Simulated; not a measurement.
# SrFe2As2: relaxing cell and atoms and relaxing the atoms

Computed with an electronic-structure code (DFT r2SCAN, scalar-relativistic, plane waves, PAW, unless a step's input says otherwise).

## 1. The structure to begin with

It takes space group I4/mmm (No. 139, tetragonal). The conventional cell has a = 3.924 Å, b = 3.924 Å, c = 12.360 Å, α = 90.00°, β = 90.00°, γ = 90.00°. Sr (site symmetry 4/mmm) has 8 As at 3.27 Å and 8 Fe at 3.66 Å as nearest neighbours. Fe (site symmetry -4m2) has 4 As at 2.39 Å as nearest neighbours. Around As (site symmetry 4mm) lie 4 Fe at 2.39 Å and 4 Sr at 3.27 Å.

Structure file:

```
Sr Fe As
1.0
     5.55000    0.00000    0.00000
     0.00000    5.55000    0.00000
     2.77500    0.00000    6.18000
Sr Fe As
2 4 4
Direct
  0.00000 0.00000 0.00000
  0.50000 0.50000 0.00000
  0.00000 0.25000 0.50000
  0.50000 0.75000 0.50000
  0.50000 0.25000 0.50000
  0.00000 0.75000 0.50000
  0.64000 0.00000 0.72000
  0.14000 0.50000 0.72000
  0.36000 0.00000 0.28000
  0.86000 0.50000 0.28000
```

The structure comes from the Crystallography Open Database.

## 2. Relaxing cell and atoms: SrFe2As2, no spin

input.yaml

```yaml
crystal:
  lattice:
    - [5.55, 0.0, 0.0]
    - [0.0, 5.55, 0.0]
    - [2.775, 0.0, 6.18]
  atoms:
    - { symbol: Sr, position: [0.0, 0.0, 0.0] }
    - { symbol: Sr, position: [0.5, 0.5, 0.0] }
    - { symbol: Fe, position: [0.0, 0.25, 0.5] }
    - { symbol: Fe, position: [0.5, 0.75, 0.5] }
    - { symbol: Fe, position: [0.5, 0.25, 0.5] }
    - { symbol: Fe, position: [0.0, 0.75, 0.5] }
    - { symbol: As, position: [0.64, 0.0, 0.72] }
    - { symbol: As, position: [0.14, 0.5, 0.72] }
    - { symbol: As, position: [0.36, 0.0, 0.28] }
    - { symbol: As, position: [0.86, 0.5, 0.28] }
scf:
  occupations: { method: gaussian, width: 0.05 }
output:
  forces: true
  stress: true
  write_density: true
  write_potential: true
  elf: true
  volumetric_format: npy
hamiltonian:
  xc: r2scan
relax:
  f_tol: 0.01
  cell: { stress_tol: 0.05 }
kpoints:
  mp_grid: { grid: [8, 8, 6] }
```

Command:

```
> dft run input.yaml --threads 8 --pin off --max-ram 16384MiB --backend cpu --events-out ev --progress --plain --runs-dir out
```

**Question.** How long does this run take on 8 threads of Arm Neoverse V1, shared host, and how much memory does it need?

About 4.4 min, with a peak of 2.8 GiB.
